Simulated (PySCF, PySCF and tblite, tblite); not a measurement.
# C₅H₁₀O₂: a path driven as rotation about a bond, and NMR exchange

Aim: the barrier and rate of rotation about a bond in C₅H₁₀O₂ (`CO[C@@H]1CCOC1`), and what it does to NMR lines.

Programs: PySCF 2.14.0 with density-fitted response routines of our own, and tblite 0.8.0. All values are computed, except where a source is named. Atoms count from 0 throughout.

## (1) The starting structure

17 atoms, charge 0, multiplicity 1; geometry from: force field or distance geometry start.

Bonds of the start (Å): C0–H7 1.09, C0–H8 1.09, C0–H9 1.10, C0–O1 1.43, C2–C3 1.52, C2–C6 1.53, C2–H10 1.08, C3–C4 1.51, C3–H11 1.09, C3–H12 1.11, C4–H13 1.09, C4–H14 1.11, C4–O5 1.42, C6–H15 1.11, C6–H16 1.09, O1–C2 1.44, O5–C6 1.44.

## (2) GFN2-xTB relaxation, start minimum

What the job is given:

```
{"job": {"xc": "GFN2-xTB", "basis": "xTB", "kind": "relax"}, "charge": 0, "multiplicity": 1}
C      2.257900     0.289800    -0.772400
O      0.858600     0.048500    -0.978600
C      0.227600    -0.481700     0.202500
C     -1.136500    -0.998100    -0.227300
C     -1.973600     0.253400    -0.221600
O     -1.502700     1.062500     0.852400
C     -0.167400     0.622700     1.185000
H      2.667600     0.693800    -1.699200
H      2.777400    -0.640600    -0.528400
H      2.405900     1.029100     0.023600
H      0.841200    -1.258500     0.646600
H     -1.147000    -1.512000    -1.187900
H     -1.522500    -1.692100     0.554800
H     -3.034600     0.051300    -0.098900
H     -1.841300     0.828800    -1.156000
H     -0.216000     0.225800     2.221200
H      0.498500     1.489200     1.174300
```

Command:

```sh
$ OMP_NUM_THREADS=1 python ens_run.py task.json out
```

The driver reads the study from task.json and runs its stages one after another.

Output:

```text
step      E/eV     max force
  0    -651.01276    1.286
  1    -651.08198    0.304
  2    -651.08919    0.238
  3    -651.09652    0.198
  4    -651.10272    0.225
  5    -651.10700    0.158
  6    -651.10890    0.082
  7    -651.10989    0.065
  8    -651.11063    0.086
  9    -651.11133    0.077
 10    -651.11194    0.062
 11    -651.11254    0.065
 12    -651.11326    0.087
 13    -651.11425    0.106
 14    -651.11544    0.088
 15    -651.11655    0.078
 16    -651.11748    0.083
 17    -651.11841    0.091
 18    -651.11948    0.088
 19    -651.12059    0.093
 20    -651.12153    0.077
 21    -651.12227    0.067
 22    -651.12303    0.075
 23    -651.12398    0.081
 24    -651.12517    0.117
 25    -651.12653    0.112
 26    -651.12802    0.114
 27    -651.12966    0.117
 28    -651.13141    0.128
 29    -651.13329    0.103
 30    -651.13526    0.122
 31    -651.13717    0.118
 32    -651.13889    0.126
 33    -651.13823    0.187
 34    -651.14122    0.088
 35    -651.14203    0.067
 36    -651.14380    0.079
 37    -651.14439    0.078
 38    -651.14560    0.087
 39    -651.14624    0.077
 40    -651.14694    0.054
 41    -651.14761    0.063
 42    -651.14839    0.068
 43    -651.14914    0.056
 44    -651.14987    0.058
 45    -651.15066    0.072
 46    -651.15172    0.097
 47    -651.15316    0.099
 48    -651.15476    0.090
 49    -651.15610    0.106
 50    -651.15678    0.130
 51    -651.15816    0.096
 52    -651.15937    0.069
 53    -651.16090    0.077
 54    -651.16201    0.089
 55    -651.16308    0.087
 56    -651.16420    0.101
 57    -651.16611    0.122
 58    -651.16765    0.086
 59    -651.16899    0.078
 60    -651.17004    0.088
 61    -651.17118    0.084
 62    -651.17216    0.074
 63    -651.17273    0.064
 64    -651.17321    0.058
 65    -651.17347    0.051
 66    -651.17373    0.043
 67    -651.17415    0.042
 68    -651.17449    0.045
 69    -651.17466    0.028
 70    -651.17478    0.030
 71    -651.17491    0.032
 72    -651.17505    0.035
 73    -651.17516    0.031
 74    -651.17523    0.020
 75    -651.17528    0.015
 76    -651.17532    0.016
 77    -651.17537    0.017
 78    -651.17541    0.015
 79    -651.17547    0.020
 80    -651.17551    0.019
 81    -651.17557    0.022
 82    -651.17564    0.022
 83    -651.17571    0.022
 84    -651.17578    0.022
 85    -651.17584    0.020
 86    -651.17590    0.016
 87    -651.17594    0.014
 88    -651.17598    0.013
 89    -651.17601    0.012
 90    -651.17604    0.012
 91    -651.17607    0.011
 92    -651.17610    0.014
 93    -651.17613    0.012
 94    -651.17614    0.010
 95    -651.17615    0.005
 96    -651.17615    0.003
 97    -651.17615    0.003
```

Relaxing gained 0.163 eV and moved the atoms by 0.48 Å on average (rms).

## (3) Relaxed scan, rotation

What the job is given:

```
{"job": {"xc": "GFN2-xTB", "basis": "xTB", "coordinate": [["t", [3, 2, 1, 0], 0.3333333333333333], ["t", [6, 2, 1, 0], 0.3333333333333333], ["t", [10, 2, 1, 0], 0.3333333333333333]], "kind": "drive"}, "charge": 0, "multiplicity": 1}
C      2.376095     0.140525    -0.596728
O      1.042273    -0.099497    -0.966718
C      0.200691    -0.448856     0.107825
C     -1.158367    -0.914865    -0.441126
C     -2.127370     0.170856     0.043101
O     -1.560424     0.674775     1.233075
C     -0.175929     0.761367     1.002753
H      2.918813     0.333756    -1.519913
H      2.809152    -0.733714    -0.094528
H      2.467018     1.007502     0.067259
H      0.682816    -1.236367     0.706217
H     -1.116268    -0.980568    -1.525239
H     -1.426457    -1.885314    -0.028346
H     -3.122491    -0.202998     0.281899
H     -2.206085     0.972405    -0.705165
H      0.324338     0.767941     1.971439
H      0.065198     1.685084     0.454286
```

Output:

```text
point  coordinate     E/eV
  0    -62.400     -651.15064
  1    -77.300     -651.09181
  2    -92.400     -651.02444
  3   -107.700     -650.98189
  4   -123.100     -650.97994
  5   -138.300     -651.01006
  6   -153.300     -651.05354
  7   -167.900     -651.07680
```

The highest point is number 4, 3.9 kcal/mol above the first.

## (4) Nudged elastic band, leg 1

Changed since step 3:

```diff
@@ -1,2 +1,2 @@
-{"job": {"xc": "GFN2-xTB", "basis": "xTB", "coordinate": [["t", [3, 2, 1, 0], 0.3333333333333333], ["t", [6, 2, 1, 0], 0.3333333333333333], ["t", [10, 2, 1, 0], 0.3333333333333333]], "kind": "drive"}, "charge": 0, "multiplicity": 1}
+{"job": {"xc": "GFN2-xTB", "basis": "xTB", "kind": "neb"}, "charge": 0, "multiplicity": 1}
 C      2.376095     0.140525    -0.596728
```

Output:

```text
image   E - E0 / eV
  0       0.0000
  1       0.0445
  2       0.1624
  3       0.1926
  4       0.0994
  5       0.0790
  6       0.0632
```

The highest point is number 3, 4.4 kcal/mol above the first.

## (5) Saddle search, leg 1

What the job is given:

```
{"job": {"xc": "GFN2-xTB", "basis": "xTB", "kind": "saddle"}, "charge": 0, "multiplicity": 1}
C      2.227401     0.244638    -0.649056
O      1.350673    -0.848314    -0.543321
C      0.188762    -0.720332     0.251206
C     -1.099717    -0.755059    -0.601840
C     -2.043197     0.223388     0.117246
O     -1.404090     0.591401     1.326992
C     -0.020951     0.562994     1.077351
H      3.031953    -0.099420    -1.296327
H      2.641456     0.520644     0.326874
H      1.760513     1.124082    -1.106455
H      0.197321    -1.576399     0.939189
H     -0.866949    -0.423168    -1.612311
H     -1.509669    -1.760064    -0.654420
H     -3.005563    -0.215965     0.381763
H     -2.216462     1.117469    -0.497842
H      0.493814     0.561514     2.037822
H      0.274705     1.452592     0.503129
```

Output:

```text
step      E/eV     max force
  0    -650.98350   0.0542
  1    -650.97862   0.1228
  2    -650.98239   0.0271
  3    -650.97937   0.0269
  4    -650.97756   0.0894
  5    -650.97856   0.0122
  6    -650.97782   0.0141
  7    -650.97760   0.0269
  8    -650.97762   0.0057
  9    -650.97762   0.0014
lowest wavenumbers (cm-1): -126.6 44.0 221.4 227.4 271.8 388.8
```

Point group C1; 1 imaginary mode, 127i cm⁻¹, carried by O1, C0, H9, H8. Steps downhill from it reached both ends.

## (6) Shieldings, start: PBE/pcSseg-1

What the job is given:

```
{"job": {"kind": "nmr", "xc": "PBE", "basis": "pcSseg-1", "pop": false}, "charge": 0, "multiplicity": 1}
C      2.376095     0.140525    -0.596728
O      1.042273    -0.099497    -0.966718
C      0.200691    -0.448856     0.107825
C     -1.158367    -0.914865    -0.441126
C     -2.127370     0.170856     0.043101
O     -1.560424     0.674775     1.233075
C     -0.175929     0.761367     1.002753
H      2.918813     0.333756    -1.519913
H      2.809152    -0.733714    -0.094528
H      2.467018     1.007502     0.067259
H      0.682816    -1.236367     0.706217
H     -1.116268    -0.980568    -1.525239
H     -1.426457    -1.885314    -0.028346
H     -3.122491    -0.202998     0.281899
H     -2.206085     0.972405    -0.705165
H      0.324338     0.767941     1.971439
H      0.065198     1.685084     0.454286
```

Output:

```text
coarse grid: 13808 points
cycle   1  E = -346.2740393500  dE =  7.596e-01  |g| = 8.385e-01  |ddm| = 3.591e+00
cycle   2  E = -345.9089958494  dE =  3.650e-01  |g| = 1.606e+00  |ddm| = 2.719e+00
cycle   3  E = -346.4077783887  dE = -4.988e-01  |g| = 1.786e-01  |ddm| = 2.079e+00
cycle   4  E = -346.4131608356  dE = -5.382e-03  |g| = 7.459e-02  |ddm| = 1.647e-01
cycle   5  E = -346.4144207980  dE = -1.260e-03  |g| = 1.437e-02  |ddm| = 6.816e-02
cycle   6  E = -346.4144566221  dE = -3.582e-05  |g| = 5.789e-03  |ddm| = 1.528e-02
cycle   7  E = -346.4144632419  dE = -6.620e-06  |g| = 1.283e-03  |ddm| = 5.528e-03
final grid: 132176 points
cycle   8  E = -346.5018520404  dE =  5.574e-06  |g| = 2.480e-02  |ddm| = 3.755e-02
cycle   9  E = -346.5015359509  dE =  3.161e-04  |g| = 4.851e-02  |ddm| = 4.479e-02
cycle  10  E = -346.5019650043  dE = -4.291e-04  |g| = 3.638e-03  |ddm| = 3.179e-02
cycle  11  E = -346.5019679891  dE = -2.985e-06  |g| = 4.144e-04  |ddm| = 3.732e-03
cycle  12  E = -346.5019680245  dE = -3.541e-08  |g| = 1.055e-04  |ddm| = 4.394e-04
cycle  13  E = -346.5019680261  dE = -1.548e-09  |g| = 6.034e-05  |ddm| = 1.426e-04
cycle  14  E = -346.5019680268  dE = -6.800e-10  |g| = 1.040e-05  |ddm| = 5.905e-05
converged SCF energy = -346.5019680268

GIAO shielding tensors (ppm)
atom      isotropic    diamagn.    paramagn.     s11        s22        s33       span
  0 C      120.650     244.728    -124.078     86.473     96.058    179.419     92.946
  1 O      269.737     397.272    -127.535    227.129    255.839    326.244     99.115
  2 C       93.113     248.772    -155.659     58.197     84.099    137.042     78.844
  3 C      142.499     249.331    -106.833    109.769    151.847    165.880     56.110
  4 C      108.800     246.747    -137.947     67.132     96.140    163.127     95.995
  5 O      258.250     395.222    -136.971    176.121    246.186    352.443    176.322
  6 C      100.469     248.180    -147.711     64.845     96.019    140.544     75.699
  7 H       27.835      28.520      -0.685     23.978     25.350     34.178     10.200
  8 H       28.400      29.139      -0.739     24.674     26.279     34.248      9.574
  9 H       28.332      29.987      -1.655     24.073     26.440     34.482     10.409
 10 H       27.585      32.864      -5.279     25.589     26.929     30.237      4.648
 11 H       29.807      30.876      -1.069     26.051     28.585     34.787      8.736
 12 H       29.379      30.389      -1.010     24.674     27.968     35.494     10.819
 13 H       27.473      28.217      -0.744     23.395     26.085     32.941      9.546
 14 H       27.757      29.872      -2.115     22.992     26.983     33.296     10.304
 15 H       27.031      30.558      -3.527     22.947     27.396     30.749      7.802
 16 H       27.927      31.317      -3.390     22.756     28.827     32.197      9.441
```

It took 29 s on 1 thread of Arm Neoverse V1, shared host; peak memory 0.59 GiB.

This run: HOMO -5.58 eV, LUMO 0.54 eV; dipole 1.32 D.

(Part 1 of 2 ends here.)
